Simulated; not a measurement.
Crystal: BaCa.

```
Ba Ca
1.0
     0.00000    3.26636    3.26636
     3.26636    0.00000    3.26636
     3.26636    3.26636    0.00000
Ba Ca
1 1
Direct
  0.50000 0.50000 0.50000
  0.00000 0.00000 0.00000
```

The cell was built by a generator and needn't be a form met in nature.

* Program: an electronic-structure code
* Task: single point
* Functional: PBE
* Potentials or basis: all-electron LAPW, scalar-relativistic
* Cutoff: 139 eV (chosen from the basis error)
* Basis error allowed: 0.001 eV/atom
* k mesh: 7 × 7 × 7
* Occupations: fermi-dirac, width 0.05 eV
* Spin: no spin polarisation

On this cell: pressure 8.8 GPa; largest force zero by symmetry; band gap on the k mesh none (metal or under the smearing width).

The same run follows on a disturbed copy (atoms moved at random, drawn with an rms of 0.05 Å):

```
Ba Ca
1.0
     0.00000    3.26636    3.26636
     3.26636    0.00000    3.26636
     3.26636    3.26636    0.00000
Ba Ca
1 1
Direct
  0.49100 0.50092 0.51123
  0.99283 0.99664 0.00122
```

**Question.** What changes?

**Answer.** The energy (extrapolated to zero smearing) moves by +0.8 meV/atom; pressure 8.8 GPa; largest force 0.060 eV/Å; band gap on the k mesh none (metal or under the smearing width).

Forces on the atoms (eV/Å):
```
Ba  -0.052 -0.029 -0.009
Ca   0.052  0.029  0.009
```

Of two timed runs behind this (PBE single point; inputs of 2 atoms), the shorter needed 6.2 s of wall time and the longer 69 s, on one thread of Arm Neoverse V1. Launch command: `dft run input.yaml --threads 1 --pin off --max-ram 3072MiB --backend cpu --events-out ev --progress --plain --runs-dir out`. The hosts were shared, and the program was a development build.
